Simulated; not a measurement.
**AuCl3 (ReO3 type): a single-point run**

Aim: a sound single-point run of AuCl3 (ReO3 type). The structure is shown as the input types it.

Program: an electronic-structure code. Level of theory: DFT PBE, scalar-relativistic, plane waves, PAW. These are calculated values, not measurements.

**1. The system as given**

The structure is cubic, space group Pm-3m (No. 221). The conventional cell has a = 4.958 Å, b = 4.958 Å, c = 4.958 Å, α = 90.00°, β = 90.00°, γ = 90.00°. Au (site symmetry m-3m) is surrounded by 6 Cl at 2.48 Å. Around Cl (site symmetry 4/mmm) lie 2 Au at 2.48 Å.

As a file:

```cif
data_structure
_symmetry_space_group_name_H-M 'Pm-3m'
_symmetry_Int_Tables_number 221
_cell_length_a 4.9580
_cell_length_b 4.9580
_cell_length_c 4.9580
_cell_angle_alpha 90.000
_cell_angle_beta 90.000
_cell_angle_gamma 90.000
_cell_volume 121.87
loop_
_atom_site_label
_atom_site_type_symbol
_atom_site_symmetry_multiplicity
_atom_site_Wyckoff_symbol
_atom_site_fract_x
_atom_site_fract_y
_atom_site_fract_z
_atom_site_occupancy
Au1 Au 1 a 0.00000 0.00000 0.00000 1
Cl1 Cl 3 d 0.50000 0.00000 0.00000 1
```

**2. The calculation**

File input.yaml:

```yaml
crystal:
  lattice:
    - [4.9579553226, 0.0, 0.0]
    - [0.0, 4.9579553226, 0.0]
    - [0.0, 0.0, 4.9579553226]
  atoms:
    - { symbol: Au, position: [0.0, 0.0, 0.0] }
    - { symbol: Cl, position: [0.5, 0.0, 0.0] }
    - { symbol: Cl, position: [0.0, 0.0, 0.5] }
    - { symbol: Cl, position: [0.0, 0.5, 0.0] }
basis:
  ecutwfc: 420
  ecutrho_ratio: 4
kpoints:
  mp_grid: { grid: [6, 6, 6] }
hamiltonian:
  xc: pbe
scf:
  occupations: { method: gaussian, width: 0.05 }
  convergence: { dr2_threshold: 1.0e-14 }
  max_iter: 100
output:
  forces: true
  stress: true
```

Run with:

```
> dft run input.yaml --threads 2 --pin off --max-ram 2662MiB --backend cpu --events-out ev --progress --plain --runs-dir out
```

Q: Will this input give a usable result? If not, why, and what should change?

The run converged and reported no error. That alone doesn't make the input a sound one.

The suspect setting: scf.convergence.dr2_threshold is 1.0e-14. The risk: threshold needlessly tight. Once met, so tight a threshold does no harm; it costs cycles.

The test: delete scf.convergence.dr2_threshold (the default then holds).

Cost: of two timed runs behind this (inputs of 4 atoms), the shorter needed 1.9 s of wall time and the longer 2.4 s, on 2 threads of Arm Neoverse V1. For example: PBE single point, 1.9 s. The hosts were shared, and the program was a development build.
